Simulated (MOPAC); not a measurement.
**CH5BOSSi (SMILES SB1OC[SiH2]1) at PM3**

What is the electrostatic solvation energy at fixed shape (COSMO, thf) of CH5BOSSi at PM3? 

Program for the calculation: MOPAC 23.2.5.

7 further runs of the same task are left out: 2 that didn't finish, 5 set aside as unsound or not needed.

## Step 1: The structure to begin with

CH5BOSSi has 10 atoms, charge 0, and is taken as a singlet. SMILES: `SB1OC[SiH2]1`. Geometry: relaxed at GFN2-xTB. This is one conformer, not always the lowest.

Bond lengths: S1–B2 1.805 Å, B2–O3 1.349 Å, O3–C4 1.449 Å, B2–Si5 1.986 Å, C4–Si5 1.939 Å, S1–H6 1.330 Å, C4–H7 1.091 Å, C4–H8 1.091 Å, Si5–H9 1.466 Å, Si5–H10 1.465 Å. Some angles: S1–B2–O3 120.7°, S1–B2–Si5 144.4°, O3–B2–Si5 95.0°, B2–O3–C4 103.3°, O3–C4–Si5 93.8°, B2–Si5–C4 68.0°, B2–S1–H6 97.5°, O3–C4–H7 108.4°, O3–C4–H8 108.4°, Si5–C4–H7 118.0°.

## Step 2: Energy and gradient at PM3

Input file job.mop:

```
DISP BONDS GRADIENTS 1SCF PM3 AUX(PRECISION=6) T=10M THREADS=1
CH5BOSSi gradient

S     -2.641660 +1     0.851450 +1     0.441600 +1
B     -0.987340 +1     0.185520 +1     0.163110 +1
O     -0.781030 +1    -1.146620 +1     0.112550 +1
C      0.644810 +1    -1.253820 +1    -0.122400 +1
Si     0.916070 +1     0.665710 +1    -0.139250 +1
H     -2.317910 +1     2.140640 +1     0.399770 +1
H      0.799320 +1    -1.801390 +1    -1.052890 +1
H      1.086250 +1    -1.827080 +1     0.693650 +1
H      1.828530 +1     1.075640 +1     0.931830 +1
H      1.452950 +1     1.109950 +1    -1.427960 +1
```

On the command line:

```console
$ mopac job.mop
```

job.out:

```text
MOPAC v23.2.5
PM3 CALCULATION RESULTS
[...]
           Empirical Formula: C H5 O S B Si  =    10 atoms
      MOLECULAR POINT GROUP   :   Cs
[...]
     SCF FIELD WAS ACHIEVED
[...]
                              SUM =        -46.45555 KCAL/MOL = FINAL HEAT OF FORMATION
          TOTAL ENERGY            =       -843.97203 EV
          ELECTRONIC ENERGY       =      -2617.92039 EV
          CORE-CORE REPULSION     =       1773.94836 EV
          COSMO AREA              =        138.03 SQUARE ANGSTROMS
          COSMO VOLUME            =        131.37 CUBIC ANGSTROMS
          GRADIENT NORM           =         92.29885          =       29.18746 PER ATOM
          IONIZATION POTENTIAL    =          9.672720 EV
          HOMO LUMO ENERGIES (EV) =         -9.673 -0.363
          NO. OF FILLED LEVELS    =         14
          MOLECULAR WEIGHT        =        104.0054         POINT GROUP:  Cs
[...]
                             CARTESIAN COORDINATES
   1    S       -2.641660000     0.851450000     0.441600000
   2    B       -0.987340000     0.185520000     0.163110000
   3    O       -0.781030000    -1.146620000     0.112550000
   4    C        0.644810000    -1.253820000    -0.122400000
   5   Si        0.916070000     0.665710000    -0.139250000
   6    H       -2.317910000     2.140640000     0.399770000
   7    H        0.799320000    -1.801390000    -1.052890000
   8    H        1.086250000    -1.827080000     0.693650000
   9    H        1.828530000     1.075640000     0.931830000
  10    H        1.452950000     1.109950000    -1.427960000
           Empirical Formula: C H5 O S B Si  =    10 atoms
[...]
              NET ATOMIC CHARGES AND DIPOLE CONTRIBUTIONS
  ATOM NO.   TYPE          CHARGE      No. of ELECS.   s-Pop       p-Pop
    1          S           0.091993        5.9080     1.85596     4.05204
    2          B          -0.286591        3.2866     1.06064     2.22595
    3          O          -0.088971        6.0890     1.75959     4.32938
    4          C          -0.113311        4.1133     1.18858     2.92473
    5         Si           0.413420        3.5866     0.98617     2.60041
    6          H           0.026279        0.9737     0.97372
    7          H           0.061345        0.9387     0.93866
    8          H           0.061378        0.9386     0.93862
    9          H          -0.082807        1.0828     1.08281
   10          H          -0.082735        1.0827     1.08273
 DIPOLE           X         Y         Z       TOTAL
 POINT-CHG.     0.952     0.947    -0.146     1.351
 HYBRID         1.375     0.072    -0.227     1.395
 SUM            2.327     1.020    -0.373     2.568
[...]
 * JOB ENDED NORMALLY *
[...]
```

Run time: 0.04 s. Hardware: 1 thread of Arm Neoverse N1, shared host.

## Step 3: Energy and forces at PM3 (COSMO thf)

Input file run.py:

```python
from ase.calculators.mopac import MOPAC
from ase import Atoms

molecule = Atoms(
    ['S', 'B', 'O', 'C', 'Si', 'H', 'H', 'H', 'H', 'H'],
    positions=[
        [-2.641660, 0.851450, 0.441600],
        [-0.987340, 0.185520, 0.163110],
        [-0.781030, -1.146620, 0.112550],
        [0.644810, -1.253820, -0.122400],
        [0.916070, 0.665710, -0.139250],
        [-2.317910, 2.140640, 0.399770],
        [0.799320, -1.801390, -1.052890],
        [1.086250, -1.827080, 0.693650],
        [1.828530, 1.075640, 0.931830],
        [1.452950, 1.109950, -1.427960],
    ],
)
pm = MOPAC(label="job", method="PM3", task="1SCF GRADIENTS EPS=7.43 AUX(PRECISION=6) THREADS=1", relscf=1)
molecule.calc = pm
energy = molecule.get_potential_energy()
print("energy / eV: %.6f" % energy)
print("forces (eV/A):")
for sym, f in zip(molecule.get_chemical_symbols(), molecule.get_forces()):
    print(f"{sym:2s} {f[0]:10.5f} {f[1]:10.5f} {f[2]:10.5f}")
print("dipole (e A):", molecule.get_dipole_moment().round(4))
```

On the command line:

```console
$ export ASE_MOPAC_COMMAND="mopac PREFIX.mop > /dev/null 2>&1"
$ python run.py
```

What it wrote:

```text
energy / eV: -2.140983
forces (eV/A):
S     1.01160   -0.16609   -0.16579
B    -0.54047    2.86043    0.11975
O     0.38190   -2.16078   -0.08792
C    -0.11020   -0.11735    0.01521
Si   -0.58552   -0.84516    0.08992
H    -0.06587   -0.06411    0.01101
H     0.03587   -0.04841   -0.17995
H     0.08880   -0.05515    0.15995
H    -0.05738    0.29269    0.33033
H    -0.15875    0.30394   -0.29251
dipole (e A): [ 0.6021  0.28   -0.0958]
```

The calculator wrote job.mop:

```
PM3 1SCF GRADIENTS EPS=7.43 AUX(PRECISION=6) THREADS=1 DISP RELSCF=1 
Title: ASE calculation

 S  -2.64166 1 0.85145 1 0.4416 1
 B  -0.98734 1 0.18552 1 0.16311 1
 O  -0.78103 1 -1.14662 1 0.11255 1
 C  0.64481 1 -1.25382 1 -0.1224 1
 Si 0.91607 1 0.66571 1 -0.13925 1
 H  -2.31791 1 2.14064 1 0.39977 1
 H  0.79932 1 -1.80139 1 -1.05289 1
 H  1.08625 1 -1.82708 1 0.69365 1
 H  1.82853 1 1.07564 1 0.93183 1
 H  1.45295 1 1.10995 1 -1.42796 1
```

Run time: 0.27 s. Hardware: 1 thread of Arm Neoverse N1, shared host.

## Step 4: Results

At PM3:

| quantity | value |
| --- | --- |
| gas phase: total energy | -31.01540 Eh |
| gas phase: dipole moment | 2.57 D |
| gas phase: HOMO energy | -9.67 eV |
| gas phase: LUMO energy | -0.36 eV |
| gas phase: HOMO–LUMO gap | 9.31 eV |
| gas phase: heat of formation at this unrelaxed shape | -46.5 kcal/mol |
| gas phase: largest force on an atom | 2.922 eV/Å |
| COSMO, thf: total energy | -31.02005 Eh |
| COSMO, thf: dipole moment | 3.22 D |
| COSMO, thf: HOMO energy | -9.71 eV |
| COSMO, thf: LUMO energy | -0.23 eV |
| COSMO, thf: HOMO–LUMO gap | 9.48 eV |
| COSMO, thf: heat of formation at this unrelaxed shape | -49.4 kcal/mol |
| COSMO, thf: largest force on an atom | 2.914 eV/Å |
| energy change from gas to solvent at fixed shape | -0.126 eV |

What this shows: The solvent model (COSMO, thf) lowers the energy by 0.13 eV (−2.9 kcal/mol) at the same shape. It holds the electrostatic part alone, without cavity or dispersion terms. The largest force (COSMO, thf) is 2.91 eV/Å: the shape isn't a stationary point for this species at this level. The largest force (gas phase) is 2.92 eV/Å: the shape isn't a stationary point for this species at this level.
